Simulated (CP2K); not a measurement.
**CH4OSiZn (SMILES [ZnH][CH]1O[SiH2]1): PM6**

Aim: the energy difference between two shapes of CH4OSiZn at PM6, from 2 runs. 

The calculation is run with CP2K 2026.2.

## (1) The system as given

The species is CH4OSiZn (8 atoms), meant as a singlet with charge 0. As SMILES, `[ZnH][CH]1O[SiH2]1`. Geometry: a rough force-field guess.

Bond lengths: Zn1–C2 1.879 Å, C2–O3 1.357 Å, C2–Si4 1.840 Å, O3–Si4 1.757 Å, C2–H6 1.121 Å, Si4–H7 1.430 Å, Si4–H8 1.497 Å. Some angles: Zn1–C2–O3 178.9°, Zn1–C2–Si4 114.3°, O3–C2–Si4 64.6°, C2–O3–Si4 71.1°, C2–Si4–O3 44.3°, Zn1–C2–H6 69.0°, O3–C2–H6 110.9°, Si4–C2–H6 107.8°, C2–Si4–H7 120.7°, C2–Si4–H8 113.8°.

## (2) Energy and gradient at PM6

Input file calc.py:

```python
import numpy as np
from ase import Atoms
from ase.calculators.cp2k import CP2K

atoms = Atoms(['Zn', 'C', 'O', 'Si', 'H', 'H', 'H', 'H'],
              positions=[(0.009700, 1.571300, -1.367500),
                         (0.013800, 0.630600, 0.258700),
                         (0.026800, -0.070600, 1.420800),
                         (0.274700, -1.182000, 0.083000),
                         (-1.832100, 1.552100, -0.542900),
                         (0.998800, 1.136800, 0.086000),
                         (1.595200, -1.727900, 0.038500),
                         (-0.994800, -1.967400, -0.032400)])
atoms.set_cell([19.4, 19.5, 18.8])
atoms.center()
cp2k_input = """
&FORCE_EVAL
  METHOD QS
  &DFT
    CHARGE 0
    MULTIPLICITY 1
    # Quickstep
    &QS
      METHOD PM6
      EPS_DEFAULT 1.0E-10
      &SE
        &COULOMB
          CUTOFF [angstrom] 50
          RC_RANGE [angstrom] 0
        &END COULOMB
        &EXCHANGE
          CUTOFF [angstrom] 50
          RC_RANGE [angstrom] 0
        &END EXCHANGE
      &END SE
    &END QS
    # no periodic images
    &POISSON
      PERIODIC NONE
      POISSON_SOLVER ANALYTIC
    &END POISSON
    # SCF settings
    &SCF
      SCF_GUESS ATOMIC
      EPS_SCF 1.0E-07
      MAX_SCF 150
      &DIAGONALIZATION
        ALGORITHM STANDARD
      &END DIAGONALIZATION
      &MIXING
        METHOD DIRECT_P_MIXING
        ALPHA 0.4
      &END MIXING
    &END SCF
    # extra output
    &PRINT
      &MOMENTS
        PERIODIC F
        REFERENCE COM
        MAX_MOMENT 1
      &END MOMENTS
      &MO ON
        ENERGIES T
        OCCUPATION_NUMBERS T
        NDIGITS 6
        &EACH
          QS_SCF 0
        &END EACH
        ADD_LAST NUMERIC
      &END MO
      &HIRSHFELD OFF
      &END HIRSHFELD
    &END PRINT
  &END DFT
  # structure
  &SUBSYS
  &END SUBSYS
&END FORCE_EVAL
"""
calculator = CP2K(command="cp2k.psmp -s", label="mol", inp=cp2k_input, basis_set=None, basis_set_file=None, potential_file=None, pseudo_potential=None, xc=None, cutoff=None, max_scf=None, charge=None, uks=False,
            force_eval_method=None, print_level="LOW", poisson_solver=None, stress_tensor=False)
atoms.calc = calculator
print("E / eV:", round(atoms.get_potential_energy(), 6))
forces = atoms.get_forces()
print(np.array2string(forces, precision=5, suppress_small=True))
print("largest force / (eV/A): %.4f" % np.linalg.norm(forces, axis=1).max())
```

Command:

```bash
$ OMP_NUM_THREADS=1 python calc.py
```

Standard output:

```text
E / eV: -562.647851
[[-4.10108  0.47379 -0.98135]
 [-1.41501  0.66832 -2.94842]
 [ 0.13673 -1.5743   2.53958]
 [-1.69472 -0.97707  0.60137]
 [ 2.41833  0.20557 -1.05797]
 [ 3.57315  1.59981  2.19835]
 [ 0.28228 -0.35067 -0.15124]
 [ 0.80032 -0.04545 -0.20033]]
largest force / (eV/A): 4.4899
```

mol.out:

```text
CP2K| version string:                                       CP2K version 2026.2
 CP2K| Input file name                                                   mol.inp

 GLOBAL| Basis set file name                                           BASIS_SET
 GLOBAL| Potential file name                                           POTENTIAL
 GLOBAL| Coordinate file name                                      __STD_INPUT__
 GLOBAL| Method name                                                        CP2K
 GLOBAL| Project name                                                        mol
 GLOBAL| Run type                                                   ENERGY_FORCE
 GLOBAL| FFT library                                                       FFTW3
 GLOBAL| Diagonalization library                                       ScaLAPACK
 GLOBAL| Global print level                                                  LOW
 GLOBAL| Total number of message passing processes                             1
 GLOBAL| Number of threads for this process                                    1
 GLOBAL| CPU model name                                                  UNKNOWN

 GENERATE|  Preliminary Number of Bonds generated:                             0
 GENERATE|  Achieved consistency in connectivity generation.

 *** WARNING in qs_kind_types.F:2264 :: Information provided in the input ***
[... 5 lines left out ...]
 *** WARNING in qs_kind_types.F:2264 :: Information provided in the input ***
[... 5 lines left out ...]
 *** WARNING in qs_kind_types.F:2264 :: Information provided in the input ***
[... 83 lines left out ...]
  *** SCF run converged in    26 steps ***
[... 9 lines left out ...]
  Heat of formation [kcal/mol]:                               128.07552711644405
[... 13 lines left out ...]
 SE_DIPOLE| Moment [a.u.]          -0.27302009       0.68766827       0.74830154
[... 1 line left out ...]
 SE_DIPOLE| Derivative [a.u.]       0.00000000       0.00000000       0.00000000
[... 27 lines left out ...]
 -------------------------------------------------------------------------------
```

It took 1.5 s on 1 thread of Arm Neoverse N1, shared host; peak memory 0.14 GiB.

## (3) The distorted shape

Input file cp2k_ase.py:

```python
import numpy as np
from ase import Atoms
from ase.calculators.cp2k import CP2K

atoms = Atoms(['Zn', 'C', 'O', 'Si', 'H', 'H', 'H', 'H'],
              positions=[(0.049934, 1.584063, -1.347428),
                         (0.008401, 0.641268, 0.269332),
                         (0.033703, -0.093784, 1.423022),
                         (0.291208, -1.182232, 0.054098),
                         (-1.830140, 1.573531, -0.543359),
                         (0.978191, 1.160297, 0.095962),
                         (1.599063, -1.722326, 0.026439),
                         (-1.009669, -1.976537, -0.013412)])
atoms.set_cell([19.4, 19.6, 18.8])
atoms.center()
inp = """
&FORCE_EVAL
 METHOD Quickstep
 &DFT
  CHARGE 0
  MULTIPLICITY 1
  &QS
   METHOD PM6
   EPS_DEFAULT 1.0E-10
   &SE
    &COULOMB
     CUTOFF [angstrom] 50
     RC_RANGE [angstrom] 0
    &END COULOMB
    &EXCHANGE
     CUTOFF [angstrom] 50
     RC_RANGE [angstrom] 0
    &END EXCHANGE
   &END SE
  &END QS
  &POISSON
   PERIODIC NONE
   POISSON_SOLVER ANALYTIC
  &END POISSON
  # self-consistent field
  &SCF
   SCF_GUESS ATOMIC
   EPS_SCF 1.0E-07
   MAX_SCF 150
   &DIAGONALIZATION
    ALGORITHM STANDARD
   &END DIAGONALIZATION
   &MIXING
    METHOD DIRECT_P_MIXING
    ALPHA 0.4
   &END MIXING
  &END SCF
  # extra output
  &PRINT
   &MOMENTS
    PERIODIC F
    REFERENCE COM
    MAX_MOMENT 1
   &END MOMENTS
   &MO ON
    ENERGIES T
    OCCUPATION_NUMBERS T
    NDIGITS 6
    &EACH
     QS_SCF 0
    &END EACH
    ADD_LAST NUMERIC
   &END MO
   &HIRSHFELD OFF
   &END HIRSHFELD
  &END PRINT
 &END DFT
 &SUBSYS
 &END SUBSYS
&END FORCE_EVAL
"""
cp2k = CP2K(command="cp2k.psmp -s", label="molecule", inp=inp, basis_set=None, basis_set_file=None, potential_file=None, pseudo_potential=None, xc=None, cutoff=None, max_scf=None, charge=None, uks=False,
            force_eval_method=None, print_level="LOW", poisson_solver=None, stress_tensor=False)
atoms.calc = cp2k
print("E / eV:", round(atoms.get_potential_energy(), 6))
forces = atoms.get_forces()
print(np.array2string(forces, precision=5, suppress_small=True))
print("largest force / (eV/A): %.4f" % np.linalg.norm(forces, axis=1).max())
```

Command:

```bash
$ OMP_NUM_THREADS=1 python cp2k_ase.py
```

Standard output:

```text
E / eV: -562.403742
[[-4.38936  0.59703 -1.50135]
 [-1.68073 -0.07053 -2.40452]
 [ 0.223   -1.3368   1.83596]
 [-2.35771 -0.67515  0.85223]
 [ 2.57116  0.15683 -0.99999]
 [ 3.97529  1.63641  2.67814]
 [ 0.51557 -0.44652 -0.18994]
 [ 1.14279  0.13873 -0.27054]]
largest force / (eV/A): 5.0649
```

molecule.out:

```text
CP2K| version string:                                       CP2K version 2026.2
 CP2K| Input file name                                              molecule.inp

 GLOBAL| Basis set file name                                           BASIS_SET
 GLOBAL| Potential file name                                           POTENTIAL
 GLOBAL| Coordinate file name                                      __STD_INPUT__
 GLOBAL| Method name                                                        CP2K
 GLOBAL| Project name                                                   molecule
 GLOBAL| Run type                                                   ENERGY_FORCE
 GLOBAL| FFT library                                                       FFTW3
 GLOBAL| Diagonalization library                                       ScaLAPACK
 GLOBAL| Global print level                                                  LOW
 GLOBAL| Total number of message passing processes                             1
 GLOBAL| Number of threads for this process                                    1
 GLOBAL| CPU model name                                                  UNKNOWN

 GENERATE|  Preliminary Number of Bonds generated:                             0
 GENERATE|  Achieved consistency in connectivity generation.

 *** WARNING in qs_kind_types.F:2264 :: Information provided in the input ***
[... 5 lines left out ...]
 *** WARNING in qs_kind_types.F:2264 :: Information provided in the input ***
[... 5 lines left out ...]
 *** WARNING in qs_kind_types.F:2264 :: Information provided in the input ***
[... 83 lines left out ...]
  *** SCF run converged in    26 steps ***
[... 9 lines left out ...]
  Heat of formation [kcal/mol]:                               133.70480327279904
[... 13 lines left out ...]
 SE_DIPOLE| Moment [a.u.]          -0.26722915       0.70686743       0.74436976
[... 1 line left out ...]
 SE_DIPOLE| Derivative [a.u.]       0.00000000       0.00000000       0.00000000
[... 27 lines left out ...]
 -------------------------------------------------------------------------------
```

Run time: 1.4 s. Hardware: 1 thread of Arm Neoverse N1, shared host; peak memory 0.14 GiB.

## (4) Results

Level: PM6.

| quantity | value |
| --- | --- |
| first shape: total energy | -20.67693 Eh |
| first shape: dipole moment | 2.67 D |
| first shape: HOMO energy | -7.66 eV |
| first shape: heat of formation | 128.1 kcal/mol |
| distorted shape: total energy | -20.66796 Eh |
| distorted shape: dipole moment | 2.70 D |
| distorted shape: HOMO energy | -7.75 eV |
| distorted shape: heat of formation | 133.7 kcal/mol |
| energy change with the atoms displaced | 0.244 eV |

**Reading.** With the atoms displaced the energy rises by 0.24 eV (23.6 kJ/mol). The first shape isn't relaxed at this level, so the change isn't measured from a minimum.
